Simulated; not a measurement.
# Si₂BNH₆: geometry optimisation

Aim: relax Si₂BNH₆ at this level.

The runs use an electronic-structure code; RKS CAM-B3LYP-D4/def2-SVP.

## (1) Starting geometry

SMILES `B1N[SiH2][SiH2]1`, 10 atoms, charge 0, spin multiplicity 1.

Atoms are counted from 1 here; the program's logs count them from 0.

Bond lengths: B1–N2 1.415 Å, B1–Si4 2.052 Å, B1–H5 1.217 Å, N2–Si3 1.809 Å, N2–H6 1.027 Å, Si3–Si4 2.353 Å, Si3–H7 1.510 Å, Si3–H8 1.510 Å, Si4–H9 1.506 Å, Si4–H10 1.506 Å. Angles: N2–B1–Si4 100.6°, N2–B1–H5 123.6°, Si4–B1–H5 135.8°, B1–N2–Si3 107.4°, B1–N2–H6 124.0°, Si3–N2–H6 128.6°, N2–Si3–Si4 79.7°, N2–Si3–H7 111.5°, N2–Si3–H8 111.1°, Si4–Si3–H7 122.2°, Si4–Si3–H8 121.7°, H7–Si3–H8 106.9°, B1–Si4–Si3 72.3°, B1–Si4–H9 120.4°, B1–Si4–H10 118.9°, Si3–Si4–H9 116.8°, Si3–Si4–H10 115.4°, H9–Si4–H10 109.0°.

Coordinates:

```xyz
10
BH6NSi2
B    -1.0251    0.8396   -0.3565
N     0.3463    1.0694   -0.6197
Si    1.2668   -0.3458    0.0302
Si   -0.9240   -0.9524    0.6391
H    -1.9124    1.6014   -0.6937
H     0.7056    1.8985   -1.1080
H     2.2951    0.0832    1.0493
H     2.0113   -1.0621   -1.0708
H    -1.4805   -2.2040    0.0134
H    -1.1999   -0.9790    2.1197
```

## (2) Relaxation

Contents of input.yaml:

```yaml
crystal:
  periodic: [false, false, false]
  atoms:
    - { symbol: B, position_ang: [-1.025056, 0.839555, -0.356541] }
    - { symbol: "N", position_ang: [0.346293, 1.069448, -0.619673] }
    - { symbol: Si, position_ang: [1.266831, -0.345755, 0.030241] }
    - { symbol: Si, position_ang: [-0.924043, -0.952378, 0.639061] }
    - { symbol: H, position_ang: [-1.912447, 1.601441, -0.693699] }
    - { symbol: H, position_ang: [0.705583, 1.89847, -1.108045] }
    - { symbol: H, position_ang: [2.295068, 0.083209, 1.049287] }
    - { symbol: H, position_ang: [2.011297, -1.062088, -1.070845] }
    - { symbol: H, position_ang: [-1.480539, -2.203996, 0.013397] }
    - { symbol: H, position_ang: [-1.199886, -0.979007, 2.119717] }
basis:
  gaussian: { orbitals: def2-SVP }
hamiltonian:
  xc: { name: CAM-B3LYP }
  dispersion: d4
output:
  forces: true
relax:
  f_tol: 0.003
  max_steps: 120
```

The run is started by

```console
dft run input.yaml --threads 1 --pin off --max-ram 2560MiB --backend cpu --events-out ev --progress --plain --runs-dir out
```

Standard output, cut to the lines that bear on the results:

```text
Warning: RAYON_NUM_THREADS=1 ignored (pool sized by the plan → 1); use --threads N
[...]
Functional definition: CAM-B3LYP
[...]
1000 factors; integrals over basis functions are off by at most 5.6e-4 eV
386 factors; integrals over basis functions are off by at most 9.4e-7 eV
[...]
mean field -18012.17462279 eV, -661.9352082970 hartree, gradient 4.4e-5 eV, S^2 0.000000; 0 other end points of the search recorded, 0 dependent functions left out
[...]
reference -18012.17476127 eV, -661.9352133860 hartree; 23, 23 occupied and 71, 71 virtual orbitals, 1000 factors
relax step   1: F+E_penalty+E_count = -18012.37571827 eV  Δ(F+E_penalty+E_count) = +0.000e0 eV  max|allowed force component| = 3.417e-1 eV/Å  Δτ_max = 0.0000 Å  (26 SCF iters, accepted)
[...]
relax step   5: F+E_penalty+E_count = -18012.39916659 eV  Δ(F+E_penalty+E_count) = -2.012e-5 eV  max|allowed force component| = 8.536e-3 eV/Å  Δτ_max = 0.0066 Å  (23 SCF iters, accepted)
[...]
relax step   6: F+E_penalty+E_count = -18012.39919064 eV  Δ(F+E_penalty+E_count) = -2.405e-5 eV  max|allowed force component| = 1.206e-3 eV/Å  Δτ_max = 0.0024 Å  (23 SCF iters, accepted)
1000 factors; integrals over basis functions are off by at most 5.2e-4 eV
386 factors; integrals over basis functions are off by at most 9.4e-7 eV
[...]
mean field -18012.19733150 eV, -661.9360428267 hartree, gradient 1.2e-5 eV, S^2 0.000000; 1 other end points of the search recorded, 0 dependent functions left out
[...]
reference -18012.19746936 eV, -661.9360478932 hartree; 23, 23 occupied and 71, 71 virtual orbitals, 1000 factors
Total energy: -18012.39932851 eV, -661.9434660799 hartree
Atom 0 at    -1.015969     0.839818    -0.342983 Å, force     0.001206     0.000520    -0.000571 eV/Å
Atom 1 at     0.342426     1.049895    -0.630066 Å, force    -0.000881    -0.000217     0.000073 eV/Å
Atom 2 at     1.264163    -0.336552     0.027650 Å, force     0.000188    -0.000742     0.000490 eV/Å
Atom 3 at    -0.910508    -0.948153     0.642092 Å, force    -0.000352    -0.000016    -0.000120 eV/Å
Atom 4 at    -1.889527     1.607762    -0.662605 Å, force    -0.000484     0.000189     0.000214 eV/Å
Atom 5 at     0.686182     1.867053    -1.129194 Å, force    -0.000222     0.000089    -0.000070 eV/Å
Atom 6 at     2.269320     0.098387     1.040933 Å, force    -0.000047     0.000111    -0.000246 eV/Å
Atom 7 at     2.006923    -1.064004    -1.042570 Å, force     0.000236     0.000061     0.000256 eV/Å
Atom 8 at    -1.467019    -2.170604    -0.002615 Å, force     0.000022     0.000066    -0.000116 eV/Å
Atom 9 at    -1.202892    -0.994704     2.102259 Å, force     0.000334    -0.000062     0.000091 eV/Å
Dipole moment:     0.195341     0.143959    -0.104813 e Å
```

Wall time 25 s (1 thread of Arm Neoverse V2, shared host); peak memory 0.23 GiB.

Step by step:

```csv
step,energy from step 1 (eV),largest force component (eV/Å)
1,0.0000,0.3417
2,-0.0209,0.1399
3,-0.0228,0.0566
4,-0.0234,0.0111
5,-0.0234,0.0085
6,-0.0235,0.0012
```

Bonds that changed most:

```csv
bond,before (Å),after (Å),change (Å)
N2–Si3,1.809,1.790,-0.019
Si3–H8,1.510,1.492,-0.018
Si3–H7,1.510,1.492,-0.018
Si4–H10,1.506,1.490,-0.016
Si4–H9,1.506,1.490,-0.016
Si3–Si4,2.353,2.341,-0.012
B1–H5,1.217,1.206,-0.011
B1–N2,1.415,1.404,-0.011
```

## (3) Summary of results

| quantity | value |
| --- | --- |
| energy gained | 0.0235 eV |
| root mean square move | 0.029 Å |
| dipole moment | 1.27 D |

Bond lengths: B1–N2 1.404 Å, B1–Si4 2.044 Å, B1–H5 1.206 Å, N2–Si3 1.790 Å, N2–H6 1.017 Å, Si3–Si4 2.341 Å, Si3–H7 1.492 Å, Si3–H8 1.492 Å, Si4–H9 1.490 Å, Si4–H10 1.490 Å. Angles: N2–B1–Si4 100.3°, N2–B1–H5 123.4°, Si4–B1–H5 136.2°, B1–N2–Si3 107.9°, B1–N2–H6 123.2°, Si3–N2–H6 128.9°, N2–Si3–Si4 79.7°, N2–Si3–H7 111.8°, N2–Si3–H8 111.7°, Si4–Si3–H7 121.6°, Si4–Si3–H8 121.6°, H7–Si3–H8 107.1°, B1–Si4–Si3 72.1°, B1–Si4–H9 119.3°, B1–Si4–H10 119.3°, Si3–Si4–H9 116.6°, Si3–Si4–H10 116.6°, H9–Si4–H10 109.0°. No frequencies were computed here.
